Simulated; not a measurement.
# Cu3O: a trial structure relaxed, part 3 of 3

Where does Cu3O go from the start given, K3N type (P6_3/mcm, No. 193)?

DFT PBE, scalar-relativistic, plane waves, PAW. The steps go on from the part before.

## (4) The relaxation

input.yaml

```yaml
crystal:
  lattice:
    - [4.6913352883, 0.0, 0.0]
    - [-2.3456676441, 4.0628155373, 0.0]
    - [0.0, 0.0, 4.8378724266]
  atoms:
    - { symbol: Cu, position: [0.3586796284, 0.0, 0.25] }
    - { symbol: Cu, position: [0.3586796284, 0.3586796284, 0.75] }
    - { symbol: Cu, position: [0.0, 0.3586796284, 0.25] }
    - { symbol: Cu, position: [0.6413203716, 0.0, 0.75] }
    - { symbol: Cu, position: [0.6413203716, 0.6413203716, 0.25] }
    - { symbol: Cu, position: [0.0, 0.6413203716, 0.75] }
    - { symbol: O, position: [0.0, 0.0, 0.0] }
    - { symbol: O, position: [0.0, 0.0, 0.5] }
basis:
  ecutwfc: 420
kpoints:
  mp_grid: { grid: [9, 9, 8] }
hamiltonian:
  xc: pbe
scf:
  occupations: { method: gaussian, width: 0.1 }
output:
  forces: true
  stress: true
  eigenvalues: true
relax:
  adjacent_minimum: "off"
  f_tol: 0.01
  max_steps: 80
  cell: { stress_tol: 0.05 }
```

Launch:

```
$ dft run input.yaml --threads 1 --pin off --max-ram 2560MiB --backend cpu --events-out ev --progress --plain --runs-dir out
```

Log:

```text
Warning: RAYON_NUM_THREADS=1 ignored (pool sized by the plan → 1); use --threads N
Engine: dft, x86_64-unknown-linux-gnu
Pseudopotentials: kind: paw
Pseudopotential: Cu, paw, valence charge 19, recommended cutoff 420 eV (normal), Cu.paw
Pseudopotential: O, paw, valence charge 6, recommended cutoff 420 eV (normal), O.paw
Functional definition: PBE
  parameter kappa = 0.804
  parameter beta = 0.06672455060314922
  exchange = pbe_x(kappa = kappa, mu = beta*pi^2/3)
  correlation = pbe_c(beta = beta)
Crystal: 8 atoms, lattice volume = 92.210 Å³
Basis set: ecut = 420 eV, 1799 PW (Γ), exchange–correlation on 64×64×72 points (8 copies of the dense FFT grid, shifted against one another)
Bands: 76, of which v1, the nominal top of the filled ones, is band 63 counted from 1 (62 counted from 0)
Symmetry: 24 space group operations
Space group: P63/mcm (ITA 193), of the structure as read, at distance tolerance 4.5e-5 Å
k-points: 60 of 648
Non-local potential: Cu, projectors of the file, l = 0: 3, l = 1: 2, l = 2: 3, l = 3: 1
Non-local potential: O, projectors of the file, l = 0: 2, l = 1: 2, l = 2: 1
PAW form: soft (Blöchl's): semilocal exchange-correlation on the pseudo side does not see the compensation charge
PAW one-centre angular grid: Cu, 590 points (default); XC on 64 Gauss nodes
PAW one-centre angular grid: O, 110 points (default); XC on 64 Gauss nodes
Initial density: superposition of atomic densities (neutral atoms: chi_scale 0, normalization atom), corrected by the library's trained network
Initial wavefunctions: pseudopotential atomic-orbital guess
Functional: x = pbe(κ = 0.804, μ = 0.2195149727645171), c = pbe(β = 0.06672455060314922)
SCF iter   1: F=—  HF=-40880.470698 eV  |F-HF|=—  |Δ(HF+E_count)|=         —  Δρ=5.21e-3  dr2=1.94e-2  ethr=1.77e-3  ⟨swp⟩=5.0  Hψ=13957  notcnv=0  defer=155
preconditioner: auto → Kerker (q_TF=auto, 2.874 Å⁻¹)  [metal: Δε(μ)=0.004 eV  Ē_g=9.942 eV  σ=0.100 eV  W_gap=0.02  n_scr=28 (ndim 8)  ℏωp=34.2 eV  f_vac=0.000  D(μ)=6.01/eV (n_scr^D=70)]
SCF iter   2: F=—  HF=-40880.468466 eV  |F-HF|=—  |Δ(HF+E_count)|=   2.23e-3  Δρ=2.34e-3  dr2=5.35e-3  ethr=1.54e-5  ⟨swp⟩=2.0  Hψ=7585  notcnv=0  defer=160
SCF iter   3: F=—  HF=-40880.467921 eV  |F-HF|=—  |Δ(HF+E_count)|=   5.44e-4  Δρ=1.27e-3  dr2=1.48e-3  ethr=4.25e-6  ⟨swp⟩=1.8  Hψ=4994  notcnv=0  defer=160
SCF iter   4: F=—  HF=-40880.467676 eV  |F-HF|=—  |Δ(HF+E_count)|=   2.46e-4  Δρ=3.20e-4  dr2=8.92e-5  ethr=1.18e-6  ⟨swp⟩=2.1  Hψ=5922  notcnv=0  defer=160
SCF iter   5: F=—  HF=-40880.467682 eV  |F-HF|=—  |Δ(HF+E_count)|=   6.61e-6  Δρ=1.30e-4  dr2=2.18e-5  ethr=7.08e-8  ⟨swp⟩=2.0  Hψ=6489  notcnv=0  defer=160
SCF iter   6: F=—  HF=-40880.467680 eV  |F-HF|=—  |Δ(HF+E_count)|=   1.94e-6  Δρ=3.08e-5  dr2=7.50e-7  ethr=1.73e-8  ⟨swp⟩=2.2  Hψ=6304  notcnv=0  defer=160
SCF iter   7: F=—  HF=-40880.467680 eV  |F-HF|=—  |Δ(HF+E_count)|=   6.34e-8  Δρ=1.15e-5  dr2=1.82e-7  ethr=7.94e-11  ⟨swp⟩=8.0  Hψ=19977  notcnv=0
SCF iter   8: F=-40880.467680 eV  HF=-40880.467680 eV  |F-HF|=4.55e-9  |Δ(HF+E_count)|=   1.01e-8  Δρ=3.50e-6  dr2=1.32e-8  ethr=7.94e-11  ⟨swp⟩=4.5  Hψ=15375  notcnv=0
SCF 1 converged in 8 iterations: F = -40880.467680 eV  dr2 = 1.32e-8
relax step   1: F+E_penalty+E_count = -40880.46768013 eV  Δ(F+E_penalty+E_count) = +0.000e0 eV  max|allowed force component| = 5.706e-3 eV/Å  Δτ_max = 0.0000 Å  P = -0.365 GPa  Ω = 92.210 Å³  (8 SCF iters, dr2 threshold 1.00e-7 eV, accepted)
Crystal: 8 atoms, lattice volume = 92.053 Å³
Initial density: handed on by an earlier stage of this run
Initial wavefunctions: those handed on with the density
iter 1 solved again at ethr=1.13e-7 eV; its pass at ethr=3.10e-3 eV (dr2=1.43e-4 eV) is discarded
SCF iter   1: F=—  HF=-40880.468337 eV  |F-HF|=—  |Δ(HF+E_count)|=         —  Δρ=4.94e-4  dr2=1.55e-4  ethr=1.13e-7  ⟨swp⟩=2.2  Hψ=16192  notcnv=0
preconditioner: auto → Kerker (q_TF=auto, 2.875 Å⁻¹)  [metal: Δε(μ)=0.011 eV  Ē_g=9.968 eV  σ=0.100 eV  W_gap=0.06  n_scr=28 (ndim 8)  ℏωp=34.2 eV  f_vac=0.000  D(μ)=6.03/eV (n_scr^D=70)]
SCF iter   2: F=—  HF=-40880.468320 eV  |F-HF|=—  |Δ(HF+E_count)|=   1.65e-5  Δρ=1.20e-4  dr2=1.77e-5  ethr=1.13e-7  ⟨swp⟩=2.6  Hψ=6479  notcnv=0
SCF iter   3: F=—  HF=-40880.468315 eV  |F-HF|=—  |Δ(HF+E_count)|=   5.13e-6  Δρ=7.39e-5  dr2=7.56e-6  ethr=1.41e-8  ⟨swp⟩=1.0  Hψ=4560  notcnv=0
SCF iter   4: F=—  HF=-40880.468314 eV  |F-HF|=—  |Δ(HF+E_count)|=   1.34e-6  Δρ=2.68e-5  dr2=1.04e-6  ethr=6.00e-9  ⟨swp⟩=2.5  Hψ=6182  notcnv=0
iter 5 did not close the SCF: its close was put off for the readings that it lacked (scf_convergence_deferred on its scf_iter line)
SCF iter   5: F=-40880.468314 eV  HF=-40880.468314 eV  |F-HF|=6.48e-8  |Δ(HF+E_count)|=   9.06e-8  Δρ=5.88e-6  dr2=8.24e-8  ethr=8.27e-10  ⟨swp⟩=2.7  Hψ=6855  notcnv=0
SCF iter   6: F=-40880.468314 eV  HF=-40880.468314 eV  |F-HF|=9.97e-10  |Δ(HF+E_count)|=   2.05e-9  Δρ=1.50e-6  dr2=2.06e-9  ethr=6.54e-11  ⟨swp⟩=2.0  Hψ=13867  notcnv=0
SCF 2 converged in 6 iterations: F = -40880.468314 eV  dr2 = 2.06e-9
relax step   2: F+E_penalty+E_count = -40880.46831360 eV  Δ(F+E_penalty+E_count) = -6.335e-4 eV  max|allowed force component| = 4.314e-3 eV/Å  Δτ_max = 0.0005 Å  P = -0.160 GPa  Ω = 92.053 Å³  energy of the carried Pulay correction = +3.865e-4 eV  (6 SCF iters, dr2 threshold 4.02e-7 eV, accepted)
Crystal: 8 atoms, lattice volume = 91.941 Å³
iter 1 solved again at ethr=5.50e-8 eV; its pass at ethr=3.10e-3 eV (dr2=6.93e-5 eV) is discarded
SCF iter   1: F=—  HF=-40880.468654 eV  |F-HF|=—  |Δ(HF+E_count)|=         —  Δρ=3.51e-4  dr2=7.56e-5  ethr=5.50e-8  ⟨swp⟩=2.1  Hψ=16479  notcnv=0
preconditioner: auto → Kerker (q_TF=auto, 2.875 Å⁻¹)  [metal: Δε(μ)=0.011 eV  Ē_g=9.978 eV  σ=0.100 eV  W_gap=0.06  n_scr=28 (ndim 8)  ℏωp=34.2 eV  f_vac=0.000  D(μ)=6.02/eV (n_scr^D=70)]
SCF iter   2: F=—  HF=-40880.468651 eV  |F-HF|=—  |Δ(HF+E_count)|=   2.81e-6  Δρ=8.35e-5  dr2=7.78e-6  ethr=5.50e-8  ⟨swp⟩=2.6  Hψ=6535  notcnv=0
SCF iter   3: F=—  HF=-40880.468648 eV  |F-HF|=—  |Δ(HF+E_count)|=   2.50e-6  Δρ=5.16e-5  dr2=3.38e-6  ethr=6.17e-9  ⟨swp⟩=2.0  Hψ=6728  notcnv=0
SCF iter   4: F=—  HF=-40880.468648 eV  |F-HF|=—  |Δ(HF+E_count)|=   5.96e-7  Δρ=1.78e-5  dr2=4.71e-7  ethr=2.69e-9  ⟨swp⟩=2.4  Hψ=6033  notcnv=0
iter 5 did not close the SCF: its close was put off for the readings that it lacked (scf_convergence_deferred on its scf_iter line)
SCF iter   5: F=-40880.468648 eV  HF=-40880.468648 eV  |F-HF|=3.48e-8  |Δ(HF+E_count)|=   1.61e-8  Δρ=4.21e-6  dr2=4.76e-8  ethr=3.74e-10  ⟨swp⟩=2.8  Hψ=6899  notcnv=0
SCF iter   6: F=-40880.468648 eV  HF=-40880.468648 eV  |F-HF|=3.09e-9  |Δ(HF+E_count)|=   4.92e-9  Δρ=1.46e-6  dr2=2.64e-9  ethr=3.78e-11  ⟨swp⟩=2.1  Hψ=13804  notcnv=0
SCF 3 converged in 6 iterations: F = -40880.468648 eV  dr2 = 2.64e-9
relax step   3: F+E_penalty+E_count = -40880.46864777 eV  Δ(F+E_penalty+E_count) = -3.342e-4 eV  max|allowed force component| = 1.279e-3 eV/Å  Δτ_max = 0.0002 Å  P = -0.002 GPa  Ω = 91.941 Å³  energy of the carried Pulay correction = +6.632e-4 eV  (6 SCF iters, dr2 threshold 8.09e-8 eV, accepted)
Initial wavefunctions: pseudopotential atomic-orbital guess (no wavefunctions were taken with the density)
iter 1 solved again at ethr=1.33e-8 eV; its pass at ethr=3.10e-3 eV (dr2=1.67e-5 eV) is discarded
SCF iter   1: F=—  HF=-40880.467953 eV  |F-HF|=—  |Δ(HF+E_count)|=         —  Δρ=1.90e-5  dr2=5.54e-8  ethr=1.33e-8  ⟨swp⟩=3.0  Hψ=27366  notcnv=0
preconditioner: auto → Kerker (q_TF=auto, 2.875 Å⁻¹)  [metal: Δε(μ)=0.012 eV  Ē_g=9.980 eV  σ=0.100 eV  W_gap=0.06  n_scr=28 (ndim 8)  ℏωp=34.2 eV  f_vac=0.000  D(μ)=6.02/eV (n_scr^D=70)]
SCF iter   2: F=—  HF=-40880.467966 eV  |F-HF|=—  |Δ(HF+E_count)|=   1.26e-5  Δρ=1.13e-5  dr2=3.45e-8  ethr=4.40e-11  ⟨swp⟩=2.0  Hψ=7947  notcnv=0
SCF iter   3: F=—  HF=-40880.467966 eV  |F-HF|=—  |Δ(HF+E_count)|=   1.59e-8  Δρ=2.83e-6  dr2=1.51e-9  ethr=2.74e-11  ⟨swp⟩=2.0  Hψ=6651  notcnv=0
SCF iter   4: F=—  HF=-40880.467966 eV  |F-HF|=—  |Δ(HF+E_count)|=  1.09e-10  Δρ=6.91e-7  dr2=3.67e-10  ethr=1.19e-12  ⟨swp⟩=2.0  Hψ=8356  notcnv=0
iter 5 did not close the SCF: its close was put off for the readings that it lacked (scf_convergence_deferred on its scf_iter line)
SCF iter   5: F=-40880.467966 eV  HF=-40880.467966 eV  |F-HF|=7.28e-12  |Δ(HF+E_count)|=  1.46e-10  Δρ=2.34e-7  dr2=3.99e-11  ethr=1.00e-12  ⟨swp⟩=1.1  Hψ=4563  notcnv=0
SCF iter   6: F=-40880.467966 eV  HF=-40880.467966 eV  |F-HF|=7.28e-12  |Δ(HF+E_count)|=  1.46e-11  Δρ=7.29e-8  dr2=6.17e-12  ethr=1.00e-12  ⟨swp⟩=2.5  Hψ=13310  notcnv=0
SCF 4 converged in 6 iterations: F = -40880.467966 eV  dr2 = 6.17e-12
relax step   4: F+E_penalty+E_count = -40880.46796606 eV  Δ(F+E_penalty+E_count) = +6.817e-4 eV  max|allowed force component| = 1.265e-3 eV/Å  Δτ_max = 0.0000 Å  P = -0.009 GPa  Ω = 91.941 Å³  stress off target by 1.36e-2 GPa  SCF on the basis re-selected at this cell (its energy is not comparable with the rows above)  (6 SCF iters)
basis re-selected at this cell: Δ(F+E_penalty+E_count) = +6.817e-4 eV, ΔP = -0.007 GPa vs the last step (what re-selecting the basis moved, of the pressure what is left beyond the Pulay correction that the steps carried, after the strain that the cell walked since its last selection, with what the two solves' SCF thresholds leave and, on support functions, any second-order correction that the steps lacked; it is no measure of the basis error at this ecutwfc). This SCF's stress stands 1.36e-2 GPa from its target on what of the cell is left free (relax.cell.stress_tol is 5.00e-2 GPa) and its largest allowed force component is 1.27e-3 eV/Å (relax.f_tol is 1.00e-2 eV/Å): within both
SCF converged after 6 iterations
Free energy (F): -40880.467966 eV
Harris-Foulkes:  -40880.467966 eV  (|F-HF|=7.28e-12)
Internal energy: -40880.437881 eV  (E = F + TS)
E sigma→0 (E₀):  -40880.452923 eV
Entropy (-TS):   -0.030085 eV (-3.761 meV/atom)
Fermi energy:    13.824681 eV
--- Per-component energies (eV) ---
  E_band       = -2393.865848
  E_kinetic    = 2140.875722
  E_local      = -26512.152203  (includes V_loc(G=0)·N_el)
  E_nonlocal   = 2463.454510
  E_hartree    = 11602.276800
  E_xc         = -676.786173
  E_vxc        = -870.950700  (∫ρ·V_xc dr)
  E_paw        = -10313.598471  (= ΣΔE_a)
  E_vpaw       = -2819.653078  (= ΣTr[D̂ρ^β])
  E_aug_tail   = 0.006289  (compensation charges beyond the density's cutoff)
  E_ewald      = -19584.514355
  E_smearing   = -0.030085  (= −TS)
  E_closure    = -0.000000  (closes the sum)
  Σ components = -40880.467966   (vs F -40880.467966, Δ=0.00e0)
--- Forces (eV/Å), atoms counted from 1 ---
  atom   1  Cu    -0.00126542     0.00000000     0.00000000
  atom   2  Cu    -0.00063271    -0.00109589     0.00000000
  atom   3  Cu     0.00063271    -0.00109589     0.00000000
  atom   4  Cu     0.00126542    -0.00000000    -0.00000000
  atom   5  Cu     0.00063271     0.00109589    -0.00000000
  atom   6  Cu    -0.00063271     0.00109589    -0.00000000
  atom   7  O     -0.00000000     0.00000000    -0.00000000
  atom   8  O      0.00000000    -0.00000000    -0.00000000
  max |Σ_I F_I| component: 2.30e-17 eV/Å
--- Stress (GPa, compression-positive) ---
       -0.013617       0.000000      -0.000000
        0.000000      -0.013617      -0.000000
       -0.000000      -0.000000      -0.000447
  P = ⅓ Tr σ = -0.0092 GPa (-0.092 kbar)
--- Band table (eV; the first three rows and the last of 60) ---
  k-point 0: bands = ["-98.3860", "-98.3835", "-98.3797", "-98.3797", "-98.3787", "-98.3787", "-55.8304", "-55.8242", "-55.7995", "-55.7995", "-55.7990", "-55.7990", "-55.7579", "-55.7535", "-55.7510", "-55.7494", "-55.7494", "-55.7464", "-55.7464", "-55.7373", "-55.7373", "-55.7270", "-55.7270", "-55.7237", "-5.7525", "-4.3088", "6.1585", "7.4366", "7.7920", "7.7920", "8.3509", "8.3509", "10.2208", "10.3593", "10.5553", "10.5553", "10.7282", "10.8337", "10.9711", "11.0574", "11.0574", "11.1420", "11.2160", "11.2160", "11.3275", "11.3275", "11.5153", "11.7641", "11.7641", "11.8010", "11.8010", "11.8644", "11.8810", "11.8810", "11.9948", "11.9948", "12.2936", "12.2936", "12.3363", "12.9112", "13.7528", "13.7528", "13.9661", "15.1617", "16.0851", "16.7536", "16.9672", "16.9672", "21.1670", "21.6784", "21.6784", "21.9232", "21.9232", "22.0240", "22.0240", "24.1880"]
  k-point 1: bands = ["-98.3860", "-98.3837", "-98.3796", "-98.3796", "-98.3788", "-98.3788", "-55.8301", "-55.8244", "-55.7995", "-55.7995", "-55.7991", "-55.7991", "-55.7576", "-55.7529", "-55.7508", "-55.7494", "-55.7494", "-55.7468", "-55.7468", "-55.7365", "-55.7365", "-55.7272", "-55.7272", "-55.7248", "-5.7070", "-4.3768", "6.3054", "7.5093", "7.8088", "7.8088", "8.3229", "8.3229", "10.1706", "10.3830", "10.5390", "10.5943", "10.5943", "10.8273", "10.9838", "11.0708", "11.0708", "11.1046", "11.1934", "11.1934", "11.3211", "11.3211", "11.5126", "11.7979", "11.7979", "11.8216", "11.8467", "11.8467", "11.8599", "11.8599", "12.0162", "12.0162", "12.2707", "12.2707", "12.3785", "12.9014", "13.6571", "13.6571", "13.8982", "14.5382", "16.2227", "17.0359", "17.0359", "17.7007", "20.7322", "20.8778", "20.8778", "22.0364", "22.0364", "22.1494", "22.1494", "24.9546"]
  k-point 2: bands = ["-98.3857", "-98.3839", "-98.3795", "-98.3795", "-98.3789", "-98.3789", "-55.8295", "-55.8251", "-55.7996", "-55.7996", "-55.7993", "-55.7993", "-55.7569", "-55.7528", "-55.7495", "-55.7495", "-55.7484", "-55.7477", "-55.7477", "-55.7347", "-55.7347", "-55.7280", "-55.7278", "-55.7278", "-5.5744", "-4.5629", "6.7151", "7.7072", "7.8580", "7.8580", "8.2477", "8.2477", "9.9869", "10.0860", "10.4503", "10.6960", "10.6960", "10.8029", "10.9775", "11.0184", "11.1038", "11.1038", "11.1381", "11.1381", "11.3025", "11.3025", "11.5078", "11.7191", "11.8343", "11.8343", "11.8691", "11.8691", "11.9816", "11.9816", "12.0467", "12.0467", "12.2226", "12.2226", "12.4727", "12.8651", "13.3981", "13.3981", "13.7366", "13.8388", "16.6145", "17.2472", "17.2472", "19.3856", "19.8265", "19.8265", "19.8334", "22.0686", "22.0686", "22.1947", "22.1947", "25.8011"]
  k-point 59: bands = ["-98.3818", "-98.3818", "-98.3818", "-98.3818", "-98.3797", "-98.3797", "-55.8152", "-55.8152", "-55.8152", "-55.8152", "-55.7902", "-55.7902", "-55.7631", "-55.7631", "-55.7482", "-55.7482", "-55.7482", "-55.7482", "-55.7338", "-55.7338", "-55.7338", "-55.7338", "-55.7315", "-55.7315", "-5.0681", "-5.0681", "7.5190", "7.5190", "7.5190", "7.5190", "8.5037", "8.5037", "10.2846", "10.2846", "10.2846", "10.2846", "10.6433", "10.6433", "10.6433", "10.6433", "10.9624", "10.9624", "11.6606", "11.6606", "11.6845", "11.6845", "11.6845", "11.6845", "11.6858", "11.6858", "12.0001", "12.0001", "12.0147", "12.0147", "12.0147", "12.0147", "12.2702", "12.2702", "12.2702", "12.2702", "12.6258", "12.6258", "14.5467", "14.5467", "14.5467", "14.5467", "17.1884", "17.1884", "22.8996", "22.8996", "22.8996", "22.8996", "24.7127", "24.7127", "24.7127", "24.7127"]
--- Relaxed structure (3 steps of the walk, 3 accepted, 1 SCFs on fresh bases) ---
  F+E_penalty+E_count = -40880.46796606 eV   max|allowed force component| = 1.265e-3 eV/Å   (the final SCF, on the basis selected at the relaxed cell)
  cell:  # Å, volume = 91.9412 Å³
    - [4.68613407688975, -2.8835432595355113e-11, 0.0]
    - [-2.3430670384199024, 4.0583111561408804, 0.0]
    - [0.0, 0.0, 4.834483514161643]
  atoms:
    - { symbol: Cu, position: [0.3588245790370012, 2.0243650099940633e-21, 0.25] }
    - { symbol: Cu, position: [0.35882457903700127, 0.35882457903700127, 0.75] }
    - { symbol: Cu, position: [5.551115123125783e-17, 0.3588245790370013, 0.25] }
    - { symbol: Cu, position: [0.6411754209629986, -5.3601142134722804e-21, 0.75] }
    - { symbol: Cu, position: [0.6411754209629987, 0.6411754209629988, 0.25] }
    - { symbol: Cu, position: [1.1102230246251565e-16, 0.6411754209629988, 0.75] }
    - { symbol: O, position: [-8.417147562296298e-21, -1.6678737973727304e-21, 3.628464627500786e-37] }
    - { symbol: O, position: [-8.417147562296296e-21, -1.6678737973727225e-21, 0.5] }
```

Wall time 2.9 min (1 thread of an x86-64 CPU, shared host); peak memory 0.6 GiB.

Step by step:

| step | energy from step 1 (eV/cell) | largest force component (eV/Å) | pressure (GPa) | volume (Å³) |
| --- | --- | --- | --- | --- |
| 1 | 0.0000 | 0.0057 | -0.37 | 92.21 |
| 2 | -0.0006 | 0.0043 | -0.16 | 92.05 |
| 3 | -0.0010 | 0.0013 | 0.00 | 91.94 |
| 4 | -0.0003 | 0.0013 | -0.01 | 91.94 |

Step 1 is the start. Step 4 repeats the geometry before it on a plane-wave basis chosen anew for that cell, so its energy need not be comparable with the rows above.

|  | before | after | change |
| --- | --- | --- | --- |
| a (Å) | 4.691 | 4.686 | -0.1 % |
| b (Å) | 4.691 | 4.686 | -0.1 % |
| c (Å) | 4.838 | 4.834 | -0.1 % |
| volume (Å³/atom) | 11.53 | 11.49 | -0.3 % |
| shortest distance (Å) | 2.072 | 2.071 | -0.1 % |
| space group (0.01 Å) | P6_3/mcm | P6_3/mcm | same |

The run keeps the 24 symmetry operations of the start, so it could not have lowered the symmetry.

## (5) Results

The summary covers parts 1 to 3. Changes of volume or cell count from the first structure of part 1.

Formation energies count from the elements, computed with the same settings in runs not shown here.

| quantity | value |
| --- | --- |
| cell | a = 4.686 Å, b = 4.686 Å, c = 4.834 Å, α = 90.00°, β = 90.00°, γ = 120.00° |
| space group | P6_3/mcm (No. 193) |
| volume | 11.49 Å³/atom |
| gap on the mesh | none (metal) |
| formation energy from the elements | +0.067 eV/atom |

**Reading.** The space group stayed P6_3/mcm, and from the first guess the volume went from 15.45 to 11.49 Å³/atom. The formation energy of +0.07 eV/atom is positive, so the elements lie lower than this structure; another structure of the compound can lie lower. A spin-polarised run here lost its starting moments, which speaks against magnetism, though one start doesn't rule it out.
